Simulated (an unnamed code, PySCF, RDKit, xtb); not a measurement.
# CH4BGaO: a search for the lowest isomer, part 2 of 2

Given the formula CH4BGaO and nothing else, which arrangement of the atoms is the most stable in the gas at 298.15 K, and what are its properties?

xtb, the unnamed code and PySCF; isolated molecules. The steps go on from the part before.

## Step 12: Free energies and the winner

Energies in kcal/mol from c231; G adds the thermal terms to the CCSD(T)/def2-TZVP energy.

| label | SMILES | spin | B3LYP-D3(BJ)/def2-SVP | HF/def2-TZVP | MP2/def2-TZVP | CCSD(T)/def2-TZVP | G | share at equilibrium | T1 |
| --- | --- | --- | --- | --- | --- | --- | --- | --- | --- |
| c231 | [CH3][BH][O][Ga] ‡ | singlet | 0.0 | 0.0 | 0.0 | 0.0 | 0.0 | 100.0 % | 0.015 |
| c901 | [OH][BH][CH2][Ga] ‡ | singlet | 28.6 | 30.3 | 27.1 | 26.8 | 27.7 | < 0.1 % | 0.014 |
| c413a | [Ga][O]1[BH2][CH2]1 ‡ | singlet | 55.4 | 64.4 | 52.8 | 52.7 | 53.4 | < 0.1 % | 0.015 |

‡ marks the bonded skeleton alone, with all bonds drawn single: no Lewis structure was assigned that passes a check against the bond lengths.

Lowest found: c231, `[CH3][BH][O][Ga]` ‡, a singlet of point group Cs. Bond lengths: C1–B2 1.577 Å, B2–O4 1.346 Å, Ga3–O4 1.831 Å, C1–H5 1.106 Å, B2–H6 1.222 Å, C1–H7 1.106 Å, C1–H8 1.102 Å. Angles: C1–B2–O4 122.5°, B2–O4–Ga3 178.7°, C1–B2–H6 119.3°, O4–B2–H6 118.3°, B2–C1–H5 109.9°, B2–C1–H7 109.9°, B2–C1–H8 113.9°, H5–C1–H7 105.2°, H5–C1–H8 108.8°, H7–C1–H8 108.8°.

```xyz
8

C     0.1971   -0.5219   -1.3626
B     0.6566   -0.3434    0.1358
Ga    2.7246    1.8793    1.0710
O     1.5343    0.6042    0.5149
H     0.4251   -1.5476   -1.7061
H     0.2045   -1.0888    0.9919
H    -0.9023   -0.4295   -1.4325
H     0.6583    0.1961   -2.0591
```

‡ marks the bonded skeleton alone, with all bonds drawn single: no Lewis structure was assigned that passes a check against the bond lengths.

## Step 13: Density, orbitals and dipole (PBE0/def2-TZVPD)

Input file input.yaml:

```yaml
crystal:
  periodic: [false, false, false]
  atoms:
    - {symbol: C, position_ang: [0.197127, -0.521865, -1.362559]}
    - {symbol: B, position_ang: [0.656643, -0.343423, 0.135833]}
    - {symbol: Ga, position_ang: [2.724568, 1.879269, 1.070963]}
    - {symbol: O, position_ang: [1.534284, 0.604238, 0.514888]}
    - {symbol: H, position_ang: [0.425084, -1.547633, -1.706148]}
    - {symbol: H, position_ang: [0.204504, -1.088772, 0.991856]}
    - {symbol: H, position_ang: [-0.902316, -0.429529, -1.432454]}
    - {symbol: H, position_ang: [0.658336, 0.196094, -2.059077]}
basis:
  gaussian:
    orbitals: def2-TZVPD
hamiltonian:
  xc: {name: PBE0}
output: {forces: true, orbitals: {seedname: orbitals}}
```

Started as:

```bash
$ dft run input.yaml --threads 2 --pin off --max-ram 4350MiB --events-out events.jsonl --progress --plain --runs-dir runs
```

What it wrote, shortened:

```text
Warning: RAYON_NUM_THREADS=2 ignored (pool sized by the plan → 2); use --threads N
Functional definition: PBE0
  name "PBE0"
[...]
1151 factors; their error is unknown
[...]
mean field -56195.85388845 eV, -2065.1595394827 hartree, gradient 2.3e-5 eV, S^2 0.000000; 0 other end points of the search recorded, 0 dependent functions left out
[...]
reference -56195.85392855 eV, -2065.1595409562 hartree; 27, 27 occupied and 177, 177 virtual orbitals, 1151 factors
[...]
Atom 3 at     1.534284     0.604238     0.514888 Å, force     0.067775     0.073955     0.026535 eV/Å
Atom 4 at     0.425084    -1.547633    -1.706148 Å, force    -0.065596     0.274015     0.079698 eV/Å
Atom 5 at     0.204504    -1.088772     0.991856 Å, force     0.076329     0.126740    -0.148099 eV/Å
Atom 6 at    -0.902316    -0.429529    -1.432454 Å, force     0.291502    -0.026739     0.006128 eV/Å
Atom 7 at     0.658336     0.196094    -2.059077 Å, force    -0.132916    -0.202330     0.182005 eV/Å
Dipole moment:     0.236113     0.268165     0.047856 e Å
```

Wall time 6.3 s (2 threads of Arm Neoverse V1, shared host).

## Step 14: Frequencies after a tight-binding relaxation (GFN2-xTB)

Input file start.xyz:

```xyz
8
c231
C      0.197127    -0.521865    -1.362559
B      0.656643    -0.343423     0.135833
Ga     2.724568     1.879269     1.070963
O      1.534284     0.604238     0.514888
H      0.425084    -1.547633    -1.706148
H      0.204504    -1.088772     0.991856
H     -0.902316    -0.429529    -1.432454
H      0.658336     0.196094    -2.059077
```

Started as:

```bash
$ xtb start.xyz --gfn 2 --ohess tight
```

What it wrote, shortened:

```text
[...]
         ::                     SUMMARY                     ::
         :::::::::::::::::::::::::::::::::::::::::::::::::::::
         :: total energy             -10.794855604868 Eh    ::
         :: gradient norm              0.000007168047 Eh/a0 ::
         :: HOMO-LUMO gap              4.795360886716 eV    ::
         ::.................................................::
         :: SCC energy               -10.887640286640 Eh    ::
         :: -> isotropic ES            0.055086138134 Eh    ::
         :: -> anisotropic ES          0.006938025328 Eh    ::
         :: -> anisotropic XC          0.001639038583 Eh    ::
         :: -> dispersion             -0.003882335772 Eh    ::
         :: repulsion energy           0.092784681773 Eh    ::
         :: add. restraining           0.000000000000 Eh    ::
         :: total charge              -0.000000000000 e     ::
         :::::::::::::::::::::::::::::::::::::::::::::::::::::
[...]
          | TOTAL ENERGY              -10.794855604868 Eh   |
          | TOTAL ENTHALPY            -10.736017141098 Eh   |
          | TOTAL FREE ENERGY         -10.773110443292 Eh   |
          | GRADIENT NORM               0.000007160118 Eh/α |
[...]
```

## Step 15: Electronic excitations (TD-B3LYP/def2-SVPD)

An in-house driver calls PySCF's response routines at TD-B3LYP/def2-SVPD; it has no typed input.

What it wrote:

```text
coarse grid: 32848 points
cycle   1  E = -2065.0677170044  dE = -3.189e-01  |g| = 9.563e-01  |ddm| = 4.172e+00
cycle   2  E = -2063.4325208689  dE =  1.635e+00  |g| = 2.719e+00  |ddm| = 4.487e+00
cycle   3  E = -2065.2272374973  dE = -1.795e+00  |g| = 2.991e-01  |ddm| = 2.852e+00
cycle   4  E = -2065.2420921206  dE = -1.485e-02  |g| = 1.650e-01  |ddm| = 6.301e-01
cycle   5  E = -2065.2465497490  dE = -4.458e-03  |g| = 2.559e-02  |ddm| = 3.983e-01
cycle   6  E = -2065.2467433613  dE = -1.936e-04  |g| = 7.780e-03  |ddm| = 8.560e-02
cycle   7  E = -2065.2467575849  dE = -1.422e-05  |g| = 9.600e-04  |ddm| = 1.408e-02
cycle   8  E = -2065.2467577873  dE = -2.024e-07  |g| = 3.770e-04  |ddm| = 2.056e-03
final grid: 68408 points
cycle   9  E = -2065.2467586747  dE =  9.336e-10  |g| = 5.140e-04  |ddm| = 3.742e-03
cycle  10  E = -2065.2467586170  dE =  5.762e-08  |g| = 7.486e-04  |ddm| = 1.956e-03
cycle  11  E = -2065.2467587213  dE = -1.043e-07  |g| = 1.533e-04  |ddm| = 1.011e-03
cycle  12  E = -2065.2467587258  dE = -4.483e-09  |g| = 3.859e-06  |ddm| = 1.709e-04
cycle  13  E = -2065.2467587258  dE = -8.185e-12  |g| = 1.493e-06  |ddm| = 1.104e-05
converged SCF energy = -2065.2467587258

Static polarisability (au): isotropic 66.401, principal 53.910 60.114 85.177

Singlet excitations
state   eV       nm        f      main configurations
  1   4.4645    277.7   0.00000   H->L 0.99
  2   5.0040    247.8   0.08187   H->L+1 0.97
  3   5.6871    218.0   0.22268   H-1->L 0.97
  4   5.8941    210.4   0.21214   H-1->L+1 0.96
  5   6.0669    204.4   0.00124   H->L+3 0.98
  6   6.5555    189.1   0.03773   H->L+2 0.96
  7   6.7836    182.8   0.00000   H-2->L+1 0.97
  8   6.8572    180.8   0.08451   H-2->L 0.85

Triplet excitations (Tamm-Dancoff, eV): 3.9255 4.1073 4.3779
```

The roots found:

```
excited state  energy (eV)  strength
            1        4.465    0.0000
            2        5.004    0.0819
            3        5.687    0.2227
            4        5.894    0.2121
            5        6.067    0.0012
            6        6.556    0.0377
            7        6.784    0.0000
            8        6.857    0.0845
```

## Step 16: NMR shieldings (GIAO PBE0/pcSseg-1)

An in-house driver calls PySCF's response routines at GIAO PBE0/pcSseg-1; it has no typed input.

What it wrote:

```text
coarse grid: 32848 points
cycle   1  E = -2064.6972834480  dE = -3.578e-01  |g| = 1.194e+00  |ddm| = 2.384e+00
cycle   2  E = -2063.5028630668  dE =  1.194e+00  |g| = 2.558e+00  |ddm| = 1.998e+00
cycle   3  E = -2064.8439224870  dE = -1.341e+00  |g| = 4.874e-01  |ddm| = 1.678e+00
cycle   4  E = -2064.8849928289  dE = -4.107e-02  |g| = 1.430e-01  |ddm| = 3.712e-01
cycle   5  E = -2064.8874617692  dE = -2.469e-03  |g| = 3.144e-02  |ddm| = 1.401e-01
cycle   6  E = -2064.8877040589  dE = -2.423e-04  |g| = 7.806e-03  |ddm| = 3.341e-02
cycle   7  E = -2064.8877178635  dE = -1.380e-05  |g| = 1.111e-03  |ddm| = 6.002e-03
cycle   8  E = -2064.8877181093  dE = -2.458e-07  |g| = 2.350e-04  |ddm| = 1.129e-03
final grid: 68408 points
cycle   9  E = -2064.8877295682  dE = -6.462e-09  |g| = 2.777e-04  |ddm| = 5.621e-04
cycle  10  E = -2064.8877295519  dE =  1.629e-08  |g| = 4.170e-04  |ddm| = 4.165e-04
cycle  11  E = -2064.8877295819  dE = -2.998e-08  |g| = 7.132e-05  |ddm| = 2.511e-04
cycle  12  E = -2064.8877295829  dE = -9.786e-10  |g| = 4.829e-06  |ddm| = 4.600e-05
converged SCF energy = -2064.8877295829

GIAO shielding tensors (ppm)
atom      isotropic    diamagn.    paramagn.     s11        s22        s33       span
  0 C      169.610     253.405     -83.795    150.923    164.178    193.729     42.806
  1 B       52.909     192.205    -139.297      2.488     59.805     96.433     93.945
  2 Ga    1963.441    2637.717    -674.276   1634.846   1729.378   2526.100    891.254
  3 O      -17.691     398.128    -415.819   -194.853     13.086    128.695    323.548
  4 H       30.572      29.392       1.179     27.720     28.432     35.563      7.844
  5 H       25.723      29.417      -3.694     23.923     25.545     27.700      3.777
  6 H       30.571      30.861      -0.290     27.720     28.430     35.563      7.843
  7 H       31.098      30.603       0.495     27.720     30.179     35.394      7.675
```

Isotropic shieldings (absolute, not shifts):

```
atoms  shielding (ppm)
   C1            169.6
   B2             52.9
  Ga3           1963.4
   O4            -17.7
   H5            30.57
   H6            25.72
   H7            30.57
   H8            31.10
```

## Step 17: The cation at the same geometry (PBE0/def2-TZVPD)

Input file input.yaml:

```yaml
basis:
  gaussian:
    orbitals: def2-TZVPD
crystal:
  periodic: [false, false, false]
  atoms:
    - symbol: C
      position_ang: [0.197127, -0.521865, -1.362559]
    - symbol: B
      position_ang: [0.656643, -0.343423, 0.135833]
    - symbol: Ga
      position_ang: [2.724568, 1.879269, 1.070963]
    - symbol: O
      position_ang: [1.534284, 0.604238, 0.514888]
    - symbol: H
      position_ang: [0.425084, -1.547633, -1.706148]
    - symbol: H
      position_ang: [0.204504, -1.088772, 0.991856]
    - symbol: H
      position_ang: [-0.902316, -0.429529, -1.432454]
    - symbol: H
      position_ang: [0.658336, 0.196094, -2.059077]
total_charge: 1
magnetization:
  spin_polarized: true
  initial_magnetization: 1
hamiltonian:
  xc: {name: PBE0}
```

Started as:

```bash
$ dft run input.yaml --threads 2 --pin off --max-ram 4350MiB --events-out events.jsonl --progress --plain --runs-dir runs
```

What it wrote, shortened:

```text
Warning: RAYON_NUM_THREADS=2 ignored (pool sized by the plan → 2); use --threads N
[... 2 set-up lines as earlier in the session ...]
[...]
1151 factors; their error is unknown
[...]
mean field -56186.51944569 eV, -2064.8165050385 hartree, gradient 2.9e-6 eV, S^2 0.760468; 6 other end points of the search recorded, 0 dependent functions left out
reference -56186.51947955 eV, -2064.8165062827 hartree; 27, 26 occupied and 177, 178 virtual orbitals, 1151 factors
Total energy: -56186.51947955 eV, -2064.8165062827 hartree
```

Run time: 36 s. Hardware: 2 threads of Arm Neoverse V1, shared host; peak memory 0.91 GiB.

Difference from the parent: 9.33 eV.

## Step 18: The anion at the same geometry (PBE0/def2-TZVPD)

Input file input.yaml:

```yaml
crystal:
  periodic: [false, false, false]
  atoms:
    - {symbol: C, position_ang: [0.197127, -0.521865, -1.362559]}
    - {symbol: B, position_ang: [0.656643, -0.343423, 0.135833]}
    - {symbol: Ga, position_ang: [2.724568, 1.879269, 1.070963]}
    - {symbol: O, position_ang: [1.534284, 0.604238, 0.514888]}
    - {symbol: H, position_ang: [0.425084, -1.547633, -1.706148]}
    - {symbol: H, position_ang: [0.204504, -1.088772, 0.991856]}
    - {symbol: H, position_ang: [-0.902316, -0.429529, -1.432454]}
    - {symbol: H, position_ang: [0.658336, 0.196094, -2.059077]}
basis:
  gaussian: {orbitals: def2-TZVPD}
total_charge: -1
magnetization: {spin_polarized: true, initial_magnetization: 1}
hamiltonian: {xc: {name: PBE0}}
scf: {lower_state_search: "off"}
```

Started as:

```bash
$ dft run input.yaml --threads 2 --pin off --max-ram 4350MiB --events-out events.jsonl --progress --plain --runs-dir runs
```

What it wrote, shortened:

```text
Warning: RAYON_NUM_THREADS=2 ignored (pool sized by the plan → 2); use --threads N
[... 2 set-up lines as earlier in the session ...]
[...]
1151 factors; their error is unknown
[...]
mean field -56195.73802673 eV, -2065.1552816431 hartree, gradient 6.8e-6 eV, S^2 0.755323; 0 other end points of the search recorded, 0 dependent functions left out
reference -56195.73806687 eV, -2065.1552831183 hartree; 28, 27 occupied and 176, 177 virtual orbitals, 1151 factors
Total energy: -56195.73806687 eV, -2065.1552831183 hartree
Checks for a lower state left out: stability, starts, cluster_reference, orbital_swaps, neighbouring_geometries, increment
```

Run time: 7.5 s. Hardware: 2 threads of Arm Neoverse V1, shared host; peak memory 0.58 GiB.

Parent less the species with the added electron: -0.12 eV. The extra electron isn't bound at this geometry, so the number measures the basis, not the molecule.

## Step 19: The triplet at the same geometry (PBE0/def2-TZVPD)

input.yaml, as its differences from that of step 18:

```diff
@@ -12,6 +12,8 @@
 basis:
-  gaussian: {orbitals: def2-TZVPD}
-total_charge: -1
-magnetization: {spin_polarized: true, initial_magnetization: 1}
-hamiltonian: {xc: {name: PBE0}}
-scf: {lower_state_search: "off"}
+  gaussian:
+    orbitals: def2-TZVPD
+magnetization:
+  spin_polarized: true
+  initial_magnetization: 2
+hamiltonian:
+  xc: {name: PBE0}
```

Started as:

```bash
$ dft run input.yaml --threads 2 --pin off --max-ram 4350MiB --events-out events.jsonl --progress --plain --runs-dir runs
```

What it wrote, shortened:

```text
Warning: RAYON_NUM_THREADS=2 ignored (pool sized by the plan → 2); use --threads N
[... 2 set-up lines as earlier in the session ...]
[...]
1151 factors; their error is unknown
[...]
mean field -56192.09201469 eV, -2065.0212931718 hartree, gradient 9.4e-6 eV, S^2 2.003952; 4 other end points of the search recorded, 0 dependent functions left out
reference -56192.09205309 eV, -2065.0212945832 hartree; 28, 26 occupied and 176, 178 virtual orbitals, 1151 factors
Total energy: -56192.09205309 eV, -2065.0212945832 hartree
```

It took 24 s on 2 threads of Arm Neoverse V1, shared host; peak memory 0.92 GiB.

It lies 3.76 eV above the singlet.

## Step 20: Results

This closing draws on all 2 parts.

```
                                                        quantity                                                                    value
                                          lowest structure found                                          [CH3][BH][O][Ga] ‡, singlet, Cs
                                                   next finalist                  [OH][BH][CH2][Ga] ‡, singlet, 27.7 kcal/mol higher in G
                       share at equilibrium, among the finalists                                                                  100.0 %
                                                          funnel  46 starts, 27 minima at GFN2-xTB, 8 screening runs, 3 relaxed, 3 ranked
harmonic wavenumbers, lowest and highest (B3LYP-D3(BJ)/def2-SVP)                                                         43 and 3113 cm⁻¹
                             rotational constants, same geometry                                               1.044, 0.0569, 0.0545 cm⁻¹
                                 dipole moment (PBE0/def2-TZVPD)                                                                   1.73 D
                                   HOMO energy (PBE0/def2-TZVPD)                                                                 -7.32 eV
                                   LUMO energy (PBE0/def2-TZVPD)                                                                 -1.45 eV
                                 HOMO–LUMO gap (PBE0/def2-TZVPD)                                                                  5.87 eV
                          lowest excitation (TD-B3LYP/def2-SVPD)                                                      4.46 eV (f = 0.000)
                    strongest of the states computed, same level                                                      5.69 eV (f = 0.223)
             lowest triplet excitation, same level, Tamm-Dancoff                                                                  3.93 eV
                                      vertical ionisation energy                                                                  9.33 eV
                                      vertical electron affinity                       -0.12 eV (unbound: the value depends on the basis)
                                   vertical triplet less singlet                                                                 +3.76 eV
```

**Reading.** `[CH3][BH][O][Ga]` ‡ comes out lowest. The margin of 27.7 kcal/mol over the next finalist is beyond the usual error of the last level; it says nothing of structures that weren't ranked. B3LYP-D3(BJ)/def2-SVP, HF/def2-TZVP and MP2/def2-TZVP already put its bonding pattern lowest among the structures in one piece. The search is not exhaustive (a finite list of starts, one conformer a finalist), so a lower isomer can't be ruled out. Patterns outside the rules of the enumeration were met only by chance.

‡ marks the bonded skeleton alone, with all bonds drawn single: no Lewis structure was assigned that passes a check against the bond lengths.
